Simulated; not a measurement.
# Sr3Si: which structure is lowest

Aim: relax 2 candidate structures of Sr3Si by the same steps and rank them by energy.

Computed with an electronic-structure code (DFT PBE, scalar-relativistic, plane waves, PAW, unless a step's input says otherwise).

**1. The system as given**

Symmetry: P4/mmm, No. 123, tetragonal system. Conventional cell: a = 4.774 Å, b = 4.774 Å, c = 4.725 Å, α = 90.00°, β = 90.00°, γ = 90.00°. Sr (site symmetry mmm) is surrounded by 8 Sr at 3.36 to 3.38 Å and 4 Si at 3.36 Å. Around Sr (site symmetry 4/mmm) lie 8 Sr at 3.36 Å and 4 Si at 3.38 Å. Si (site symmetry 4/mmm) is surrounded by 12 Sr at 3.36 to 3.38 Å.

Structure file:

```cif
data_structure
_symmetry_space_group_name_H-M 'P4/mmm'
_symmetry_Int_Tables_number 123
_cell_length_a 4.7741
_cell_length_b 4.7741
_cell_length_c 4.7250
_cell_angle_alpha 90.000
_cell_angle_beta 90.000
_cell_angle_gamma 90.000
_cell_volume 107.69
loop_
_atom_site_label
_atom_site_type_symbol
_atom_site_symmetry_multiplicity
_atom_site_Wyckoff_symbol
_atom_site_fract_x
_atom_site_fract_y
_atom_site_fract_z
_atom_site_occupancy
Sr1 Sr 2 e 0.00000 0.50000 0.50000 1
Sr2 Sr 1 c 0.50000 0.50000 0.00000 1
Si1 Si 1 a 0.00000 0.00000 0.00000 1
```

This is candidate A: Cu3Pd type (P4/mmm, No. 123).

**2. Probe: one point at the start (candidate A)**

input.yaml reads:

```yaml
crystal:
  lattice:
    - [4.7740925659, 0.0, 0.0]
    - [0.0, 4.7740925659, 0.0]
    - [0.0, 0.0, 4.7250215577]
  atoms:
    - { symbol: Sr, position: [0.0, 0.5, 0.5] }
    - { symbol: Sr, position: [0.5, 0.0, 0.5] }
    - { symbol: Sr, position: [0.5, 0.5, 0.0] }
    - { symbol: Si, position: [0.0, 0.0, 0.0] }
basis:
  ecutwfc: 420
kpoints:
  mp_grid: { grid: [4, 4, 4] }
hamiltonian:
  xc: pbe
scf:
  occupations: { method: gaussian, width: 0.1 }
  lower_state_search: "off"
output:
  forces: true
  stress: true
  eigenvalues: true
```

Run with:

```
dft run input.yaml --threads 1 --pin off --max-ram 2560MiB --backend cpu --events-out ev --progress --plain --runs-dir out
```

What it wrote, cut to the lines that bear on the results:

```text
[...]
SCF converged after 6 iterations
Free energy (F): -11267.883843 eV
[...]
E sigma→0 (E₀):  -11267.882085 eV
Entropy (-TS):   -0.003515 eV (-0.879 meV/atom)
Fermi energy:    9.954432 eV
[...]
--- Forces (eV/Å), atoms counted from 1 ---
  atom   1  Sr     0.00000000     0.00000000     0.00000000
  atom   2  Sr    -0.00000000     0.00000000     0.00000000
  atom   3  Sr     0.00000000     0.00000000     0.00000000
  atom   4  Si    -0.00000000    -0.00000000     0.00000000
[...]
--- Stress (GPa, compression-positive) ---
        9.310028       0.000000       0.000000
        0.000000       9.310028       0.000000
        0.000000       0.000000       9.918546
  P = ⅓ Tr σ = 9.5129 GPa (95.129 kbar)
--- Band table (eV; the first three rows and the last of 18) ---
  k-point 0: bands = ["-25.9074", "-25.6390", "-25.6219", "-8.4781", "-8.4778", "-8.4778", "-7.6964", "-7.6964", "-7.6868", "-7.3552", "-7.3516", "-7.3516", "2.4185", "7.4034", "9.4375", "9.4806", "9.9095", "9.9095", "9.9792", "10.1257", "10.1572", "10.1572", "12.7576", "14.2607", "14.2607"]
[...]
```

It took 2.6 s on 1 thread of Arm Neoverse V2, shared host; peak memory 0.33 GiB.

From the probe: pressure 9.5 GPa, largest force 0.00 eV/Å, gap on this mesh none (metal). With stress or forces this large, a rough relaxation on a coarse mesh goes ahead of the careful one.

**3. Coarse relaxation (candidate A)**

input.yaml: that of step 2 with these lines changed.

```diff
@@ -23 +23,6 @@
   eigenvalues: true
+relax:
+  adjacent_minimum: "off"
+  f_tol: 0.04
+  max_steps: 70
+  cell: { stress_tol: 0.4 }
```

Run with:

```
dft run input.yaml --threads 1 --pin off --max-ram 2560MiB --backend cpu --events-out ev --progress --plain --runs-dir out
```

What it wrote:

```text
Warning: RAYON_NUM_THREADS=1 ignored (pool sized by the plan → 1); use --threads N
Engine: dft, aarch64-unknown-linux-gnu
Pseudopotentials: kind: paw
Pseudopotential: Sr, paw, valence charge 10, recommended cutoff 420 eV (normal), Sr.paw
Pseudopotential: Si, paw, valence charge 4, recommended cutoff 420 eV (normal), Si.paw
Functional definition: PBE
  parameter kappa = 0.804
  parameter beta = 0.06672455060314922
  exchange = pbe_x(kappa = kappa, mu = beta*pi^2/3)
  correlation = pbe_c(beta = beta)
Crystal: 4 atoms, lattice volume = 107.693 Å³
Basis set: ecut = 420 eV, 2103 PW (Γ), exchange–correlation on 64×64×64 points (8 copies of the dense FFT grid, shifted against one another)
Bands: 21, of which v1, the nominal top of the filled ones, is band 17 counted from 1 (16 counted from 0)
Symmetry: 16 space group operations
Space group: P4/mmm (ITA 123), of the structure as read, at distance tolerance 4.8e-5 Å
k-points: 18 of 64
Non-local potential: Sr, projectors of the file, l = 0: 3, l = 1: 2, l = 2: 2
Non-local potential: Si, projectors of the file, l = 0: 2, l = 1: 2, l = 2: 2
PAW form: soft (Blöchl's): semilocal exchange-correlation on the pseudo side does not see the compensation charge
PAW one-centre angular grid: Sr, 110 points (default); XC on 64 Gauss nodes
PAW one-centre angular grid: Si, 110 points (default); XC on 64 Gauss nodes
Initial density: superposition of atomic densities (neutral atoms: chi_scale 0, normalization atom), corrected by the library's trained network
Initial wavefunctions: pseudopotential atomic-orbital guess
Functional: x = pbe(κ = 0.804, μ = 0.2195149727645171), c = pbe(β = 0.06672455060314922)
SCF iter   1: F=—  HF=-11267.898757 eV  |F-HF|=—  |Δ(HF+E_count)|=         —  Δρ=3.76e-3  dr2=5.44e-2  ethr=1.77e-3  ⟨swp⟩=10.7  Hψ=5301  notcnv=0
automatic band count: the SCF goes on with 25 bands, as 21 were too few: the levels above may hold too much charge
preconditioner: auto → Resta (q_TF=auto, 2.251 Å⁻¹)  ε∞=2.7  [insulator: Δε(μ)=0.318 eV  Ē_g=14.679 eV  σ=0.100 eV  W_gap=0.53  n_scr=18 (ndim 8)  ℏωp=18.9 eV  f_vac=0.000  D(μ)=0.98/eV (n_scr^D=0)  ε∞_Penn≈2.7]
SCF iter   2: F=—  HF=-11267.886545 eV  |F-HF|=—  |Δ(HF+E_count)|=   1.22e-2  Δρ=1.80e-3  dr2=8.76e-3  ethr=1.60e-4  ⟨swp⟩=1.6  Hψ=632  notcnv=0  defer=1
preconditioner: auto → Kerker (q_TF=auto, 2.251 Å⁻¹)  [metal: Δε(μ)=0.070 eV  Ē_g=14.668 eV  σ=0.100 eV  W_gap=0.38  n_scr=18 (ndim 8)  ℏωp=18.9 eV  f_vac=0.000  D(μ)=0.67/eV (n_scr^D=0)]
SCF iter   3: F=—  HF=-11267.884130 eV  |F-HF|=—  |Δ(HF+E_count)|=   2.41e-3  Δρ=6.71e-4  dr2=1.08e-3  ethr=2.58e-5  ⟨swp⟩=2.4  Hψ=587  notcnv=0  defer=1
SCF iter   4: F=—  HF=-11267.883824 eV  |F-HF|=—  |Δ(HF+E_count)|=   3.07e-4  Δρ=9.85e-5  dr2=1.62e-5  ethr=3.16e-6  ⟨swp⟩=2.4  Hψ=597  notcnv=0  defer=1
SCF iter   5: F=—  HF=-11267.883843 eV  |F-HF|=—  |Δ(HF+E_count)|=   1.95e-5  Δρ=1.82e-5  dr2=5.85e-7  ethr=4.76e-8  ⟨swp⟩=2.1  Hψ=663  notcnv=0  defer=2
SCF iter   6: F=-11267.883843 eV  HF=-11267.883843 eV  |F-HF|=5.28e-9  |Δ(HF+E_count)|=   2.38e-8  Δρ=3.43e-6  dr2=1.97e-8  ethr=2.94e-10  ⟨swp⟩=10.8  Hψ=2464  notcnv=0
SCF 1 converged in 6 iterations: F = -11267.883843 eV  dr2 = 1.97e-8
relax step   1: F+E_penalty+E_count = -11267.88384305 eV  Δ(F+E_penalty+E_count) = +0.000e0 eV  max|allowed force component| = 1.563e-29 eV/Å  Δτ_max = 0.0000 Å  P = +9.513 GPa  Ω = 107.693 Å³  (6 SCF iters, dr2 threshold 1.00e-7 eV, accepted)
Crystal: 4 atoms, lattice volume = 123.313 Å³
Basis set: ecut = 420 eV, 2437 PW (Γ), exchange–correlation on 64×64×64 points (8 copies of the dense FFT grid, shifted against one another)
Bands: 25, of which v1, the nominal top of the filled ones, is band 17 counted from 1 (16 counted from 0)
Initial density: handed on by an earlier stage of this run
Initial wavefunctions: those handed on with the density
iter 1 solved again at ethr=6.07e-5 eV; its pass at ethr=3.10e-3 eV (dr2=2.06e-2 eV) is discarded
SCF iter   1: F=—  HF=-11268.497114 eV  |F-HF|=—  |Δ(HF+E_count)|=         —  Δρ=3.88e-3  dr2=2.26e-2  ethr=6.07e-5  ⟨swp⟩=1.8  Hψ=2665  notcnv=0
preconditioner: auto → Kerker (q_TF=auto, 2.201 Å⁻¹)  [metal: Δε(μ)=0.040 eV  Ē_g=4.549 eV  σ=0.100 eV  W_gap=0.22  n_scr=26 (ndim 8)  ℏωp=10.6 eV  f_vac=0.000  D(μ)=2.28/eV (n_scr^D=18)]
SCF iter   2: F=—  HF=-11268.493133 eV  |F-HF|=—  |Δ(HF+E_count)|=   3.98e-3  Δρ=2.23e-3  dr2=8.90e-3  ethr=6.07e-5  ⟨swp⟩=1.0  Hψ=450  notcnv=0
SCF iter   3: F=—  HF=-11268.491062 eV  |F-HF|=—  |Δ(HF+E_count)|=   2.07e-3  Δρ=4.89e-4  dr2=3.25e-4  ethr=2.62e-5  ⟨swp⟩=2.3  Hψ=696  notcnv=0
SCF iter   4: F=—  HF=-11268.491261 eV  |F-HF|=—  |Δ(HF+E_count)|=   1.99e-4  Δρ=1.90e-4  dr2=3.61e-5  ethr=9.56e-7  ⟨swp⟩=2.1  Hψ=758  notcnv=0
SCF iter   5: F=—  HF=-11268.491255 eV  |F-HF|=—  |Δ(HF+E_count)|=   6.21e-6  Δρ=2.49e-5  dr2=9.28e-7  ethr=1.06e-7  ⟨swp⟩=2.3  Hψ=717  notcnv=0
SCF iter   6: F=-11268.491255 eV  HF=-11268.491255 eV  |F-HF|=1.34e-9  |Δ(HF+E_count)|=   8.74e-8  Δρ=5.77e-6  dr2=6.78e-8  ethr=1.18e-9  ⟨swp⟩=8.4  Hψ=2267  notcnv=0
SCF 2 converged in 6 iterations: F = -11268.491255 eV  dr2 = 6.78e-8
relax step   2: F+E_penalty+E_count = -11268.49125475 eV  Δ(F+E_penalty+E_count) = -6.074e-1 eV  max|allowed force component| = 7.790e-30 eV/Å  Δτ_max = 0.0000 Å  P = +3.588 GPa  Ω = 123.313 Å³  energy of the carried Pulay correction = -7.944e-4 eV  (6 SCF iters, dr2 threshold 4.00e-7 eV, accepted)
Crystal: 4 atoms, lattice volume = 135.150 Å³
Basis set: ecut = 420 eV, 2601 PW (Γ), exchange–correlation on 64×64×64 points (8 copies of the dense FFT grid, shifted against one another)
iter 1 solved again at ethr=3.62e-5 eV; its pass at ethr=3.10e-3 eV (dr2=1.23e-2 eV) is discarded
SCF iter   1: F=—  HF=-11268.649288 eV  |F-HF|=—  |Δ(HF+E_count)|=         —  Δρ=2.28e-3  dr2=1.33e-2  ethr=3.62e-5  ⟨swp⟩=2.1  Hψ=2683  notcnv=0
preconditioner: auto → Kerker (q_TF=auto, 2.168 Å⁻¹)  [metal: Δε(μ)=0.032 eV  Ē_g=4.372 eV  σ=0.100 eV  W_gap=0.18  n_scr=26 (ndim 8)  ℏωp=10.1 eV  f_vac=0.000  D(μ)=2.12/eV (n_scr^D=6)]
SCF iter   2: F=—  HF=-11268.647589 eV  |F-HF|=—  |Δ(HF+E_count)|=   1.70e-3  Δρ=1.30e-3  dr2=4.49e-3  ethr=3.62e-5  ⟨swp⟩=1.0  Hψ=450  notcnv=0
SCF iter   3: F=—  HF=-11268.646876 eV  |F-HF|=—  |Δ(HF+E_count)|=   7.13e-4  Δρ=2.57e-4  dr2=1.61e-4  ethr=1.32e-5  ⟨swp⟩=2.8  Hψ=682  notcnv=0
SCF iter   4: F=—  HF=-11268.647031 eV  |F-HF|=—  |Δ(HF+E_count)|=   1.55e-4  Δρ=5.29e-5  dr2=5.13e-6  ethr=4.74e-7  ⟨swp⟩=2.1  Hψ=550  notcnv=0
SCF iter   5: F=-11268.647031 eV  HF=-11268.647031 eV  |F-HF|=4.61e-8  |Δ(HF+E_count)|=   6.73e-8  Δρ=1.47e-5  dr2=2.11e-7  ethr=1.18e-9  ⟨swp⟩=9.1  Hψ=2380  notcnv=0
SCF 3 converged in 5 iterations: F = -11268.647031 eV  dr2 = 2.11e-7
relax step   3: F+E_penalty+E_count = -11268.64703102 eV  Δ(F+E_penalty+E_count) = -1.558e-1 eV  max|allowed force component| = 1.080e-29 eV/Å  Δτ_max = 0.0000 Å  P = +0.809 GPa  Ω = 135.150 Å³  energy of the carried Pulay correction = -1.329e-3 eV  (5 SCF iters, dr2 threshold 4.00e-7 eV, accepted)
Crystal: 4 atoms, lattice volume = 139.032 Å³
Basis set: ecut = 420 eV, 2721 PW (Γ), exchange–correlation on 64×64×64 points (8 copies of the dense FFT grid, shifted against one another)
iter 1 solved again at ethr=4.00e-6 eV; its pass at ethr=3.10e-3 eV (dr2=1.36e-3 eV) is discarded
SCF iter   1: F=—  HF=-11268.657983 eV  |F-HF|=—  |Δ(HF+E_count)|=         —  Δρ=6.76e-4  dr2=1.38e-3  ethr=4.00e-6  ⟨swp⟩=2.3  Hψ=2591  notcnv=0
preconditioner: auto → Kerker (q_TF=auto, 2.158 Å⁻¹)  [metal: Δε(μ)=0.077 eV  Ē_g=4.304 eV  σ=0.100 eV  W_gap=0.40  n_scr=26 (ndim 8)  ℏωp=10.0 eV  f_vac=0.000  D(μ)=1.70/eV (n_scr^D=6)]
SCF iter   2: F=—  HF=-11268.657828 eV  |F-HF|=—  |Δ(HF+E_count)|=   1.55e-4  Δρ=3.85e-4  dr2=4.61e-4  ethr=4.00e-6  ⟨swp⟩=1.0  Hψ=450  notcnv=0
SCF iter   3: F=—  HF=-11268.657758 eV  |F-HF|=—  |Δ(HF+E_count)|=   6.98e-5  Δρ=7.95e-5  dr2=2.19e-5  ethr=1.35e-6  ⟨swp⟩=2.2  Hψ=548  notcnv=0
SCF iter   4: F=—  HF=-11268.657848 eV  |F-HF|=—  |Δ(HF+E_count)|=   8.97e-5  Δρ=1.40e-5  dr2=5.75e-7  ethr=6.44e-8  ⟨swp⟩=2.4  Hψ=590  notcnv=0
SCF iter   5: F=-11268.657848 eV  HF=-11268.657848 eV  |F-HF|=4.50e-9  |Δ(HF+E_count)|=   3.95e-8  Δρ=3.84e-6  dr2=2.19e-8  ethr=1.18e-9  ⟨swp⟩=7.2  Hψ=2122  notcnv=0
SCF 4 converged in 5 iterations: F = -11268.657848 eV  dr2 = 2.19e-8
relax step   4: F+E_penalty+E_count = -11268.65784812 eV  Δ(F+E_penalty+E_count) = -1.082e-2 eV  max|allowed force component| = 6.138e-30 eV/Å  Δτ_max = 0.0000 Å  P = +0.106 GPa  Ω = 139.032 Å³  energy of the carried Pulay correction = -1.493e-3 eV  (5 SCF iters, dr2 threshold 4.00e-7 eV, accepted)
Basis set: ecut = 420 eV, 2721 PW (Γ), exchange–correlation on 72×72×72 points (8 copies of the dense FFT grid, shifted against one another)
Initial wavefunctions: pseudopotential atomic-orbital guess (no wavefunctions were taken with the density)
iter 1 solved again at ethr=7.59e-8 eV; its pass at ethr=3.10e-3 eV (dr2=2.58e-5 eV) is discarded
SCF iter   1: F=—  HF=-11268.661674 eV  |F-HF|=—  |Δ(HF+E_count)|=         —  Δρ=1.39e-4  dr2=4.11e-6  ethr=7.59e-8  ⟨swp⟩=4.6  Hψ=4514  notcnv=0
preconditioner: auto → Kerker (q_TF=auto, 2.158 Å⁻¹)  [metal: Δε(μ)=0.071 eV  Ē_g=4.299 eV  σ=0.100 eV  W_gap=0.35  n_scr=26 (ndim 8)  ℏωp=10.0 eV  f_vac=0.000  D(μ)=1.57/eV (n_scr^D=6)]
SCF iter   2: F=—  HF=-11268.661670 eV  |F-HF|=—  |Δ(HF+E_count)|=   4.89e-6  Δρ=7.44e-5  dr2=1.02e-6  ethr=1.21e-8  ⟨swp⟩=2.1  Hψ=572  notcnv=0
SCF iter   3: F=—  HF=-11268.661679 eV  |F-HF|=—  |Δ(HF+E_count)|=   9.00e-6  Δρ=3.99e-6  dr2=6.53e-9  ethr=2.99e-9  ⟨swp⟩=2.8  Hψ=743  notcnv=0
SCF iter   4: F=-11268.661679 eV  HF=-11268.661679 eV  |F-HF|=1.67e-10  |Δ(HF+E_count)|=   3.88e-8  Δρ=7.52e-7  dr2=1.10e-9  ethr=7.53e-12  ⟨swp⟩=8.7  Hψ=2160  notcnv=0
SCF 5 converged in 4 iterations: F = -11268.661679 eV  dr2 = 1.10e-9
relax step   5: F+E_penalty+E_count = -11268.66167861 eV  Δ(F+E_penalty+E_count) = -3.830e-3 eV  max|allowed force component| = 7.198e-30 eV/Å  Δτ_max = 0.0000 Å  P = +0.132 GPa  Ω = 139.032 Å³  stress off target by 1.54e-1 GPa  SCF on the basis re-selected at this cell (its energy is not comparable with the rows above)  (4 SCF iters)
basis re-selected at this cell: Δ(F+E_penalty+E_count) = -3.830e-3 eV, ΔP = +0.026 GPa vs the last step (what re-selecting the basis moved, of the pressure what is left beyond the Pulay correction that the steps carried, after the strain that the cell walked since its last selection, with what the two solves' SCF thresholds leave and, on support functions, any second-order correction that the steps lacked; it is no measure of the basis error at this ecutwfc). The dense FFT grid was sized anew with the basis: this SCF ran on 36×36×36 points, the steps before it on 32×32×32, so part of this shift can come from that change (see relax.cell in the input reference). This SCF's stress stands 1.54e-1 GPa from its target on what of the cell is left free (relax.cell.stress_tol is 4.00e-1 GPa) and its largest allowed force component is 7.20e-30 eV/Å (relax.f_tol is 4.00e-2 eV/Å): within both
SCF converged after 4 iterations
Free energy (F): -11268.661679 eV
Harris-Foulkes:  -11268.661679 eV  (|F-HF|=1.67e-10)
Internal energy: -11268.653823 eV  (E = F + TS)
E sigma→0 (E₀):  -11268.657751 eV
Entropy (-TS):   -0.007856 eV (-1.964 meV/atom)
Fermi energy:    7.129581 eV
--- Per-component energies (eV) ---
  E_band       = -317.929644
  E_kinetic    = 770.284526
  E_local      = -2085.061401  (includes V_loc(G=0)·N_el)
  E_nonlocal   = 631.807671
  E_hartree    = 509.011847
  E_xc         = -572.294631
  E_vxc        = -529.173214  (∫ρ·V_xc dr)
  E_paw        = -8596.283384  (= ΣΔE_a)
  E_vpaw       = -123.810660  (= ΣTr[D̂ρ^β])
  E_aug_tail   = 0.000003  (compensation charges beyond the density's cutoff)
  E_ewald      = -1926.118454
  E_smearing   = -0.007856  (= −TS)
  E_closure    = -0.000000  (closes the sum)
  Σ components = -11268.661679   (vs F -11268.661679, Δ=0.00e0)
--- Forces (eV/Å), atoms counted from 1 ---
  atom   1  Sr     0.00000000     0.00000000     0.00000000
  atom   2  Sr    -0.00000000     0.00000000     0.00000000
  atom   3  Sr     0.00000000     0.00000000     0.00000000
  atom   4  Si     0.00000000    -0.00000000     0.00000000
  max |Σ_I F_I| component: 2.01e-29 eV/Å
--- Stress (GPa, compression-positive) ---
        0.121224      -0.000000       0.000000
       -0.000000       0.121224       0.000000
        0.000000       0.000000       0.153988
  P = ⅓ Tr σ = 0.1321 GPa (1.321 kbar)
--- Band table (eV; the first three rows and the last of 18) ---
  k-point 0: bands = ["-28.8376", "-28.7368", "-28.7354", "-11.1194", "-11.1191", "-11.1191", "-10.7477", "-10.7477", "-10.7469", "-10.5692", "-10.5690", "-10.5690", "0.3769", "4.9826", "7.1179", "7.1179", "7.1235", "7.1938", "7.1983", "7.8616", "7.8636", "7.8636", "8.8896", "11.1689", "11.1689"]
  k-point 1: bands = ["-28.8245", "-28.7499", "-28.7353", "-11.0751", "-11.0751", "-11.0509", "-10.7670", "-10.7670", "-10.7541", "-10.6632", "-10.5975", "-10.5975", "0.5975", "4.8775", "6.1088", "6.7102", "6.7102", "7.6744", "8.0759", "8.2763", "8.5074", "8.5074", "9.6516", "10.5608", "11.3623"]
  k-point 2: bands = ["-28.8028", "-28.7716", "-28.7352", "-11.0151", "-11.0151", "-10.8765", "-10.8630", "-10.8055", "-10.8055", "-10.7612", "-10.6228", "-10.6228", "0.8630", "4.3296", "6.4748", "6.4748", "6.5469", "8.3946", "8.4235", "8.5228", "9.1947", "9.1947", "9.8435", "9.9232", "10.4382"]
  k-point 17: bands = ["-28.7709", "-28.7684", "-28.7684", "-11.3417", "-11.0559", "-11.0559", "-11.0529", "-10.5998", "-10.5997", "-10.5650", "-10.5650", "-10.5641", "0.9249", "6.2678", "6.2683", "6.2683", "6.6274", "6.6274", "6.6280", "8.5680", "10.0355", "10.0446", "10.0446", "10.1613", "10.7311"]
--- Relaxed structure (4 steps of the walk, 4 accepted, 1 SCFs on fresh bases) ---
  F+E_penalty+E_count = -11268.66167861 eV   max|allowed force component| = 7.198e-30 eV/Å   (the final SCF, on the basis selected at the relaxed cell)
  cell:  # Å, volume = 139.0324 Å³
    - [5.182161315820068, -3.8651482986684186e-34, 0.0]
    - [-3.8651482986684186e-34, 5.182161315820068, 0.0]
    - [0.0, 0.0, 5.17718950446165]
  atoms:
    - { symbol: Sr, position: [-2.0916696466175085e-35, 0.5, 0.5] }
    - { symbol: Sr, position: [0.5, -1.300060710316708e-36, 0.5] }
    - { symbol: Sr, position: [0.5, 0.5, 0.0] }
    - { symbol: Si, position: [3.21986627060826e-35, -1.2606649312162035e-36, 0.0] }
```

Wall time 12 s (1 thread of Arm Neoverse V2, shared host); peak memory 0.36 GiB.

Step by step:

```csv
step,energy from step 1 (eV/cell),largest force component (eV/Å),pressure (GPa),volume (Å³)
1,0.0000,0.0000,9.51,107.69
2,-0.6074,0.0000,3.59,123.31
3,-0.7632,0.0000,0.81,135.15
4,-0.7740,0.0000,0.11,139.03
5,-0.7778,0.0000,0.13,139.03
```

Step 1 is the start. Step 5 repeats the geometry before it on a plane-wave basis chosen anew for that cell, so its energy need not be comparable with the rows above.

|  | before | after | change |
| --- | --- | --- | --- |
| a (Å) | 4.774 | 5.182 | +8.5 % |
| b (Å) | 4.774 | 5.182 | +8.5 % |
| c (Å) | 4.725 | 5.177 | +9.6 % |
| volume (Å³/atom) | 26.92 | 34.76 | +29.1 % |
| shortest distance (Å) | 3.358 | 3.663 | +9.1 % |
| space group (0.01 Å) | P4/mmm | Pm-3m | changed |

The run keeps the 16 symmetry operations of the start, so it could not have lowered the symmetry.

(Continued in part 2 of 3.)
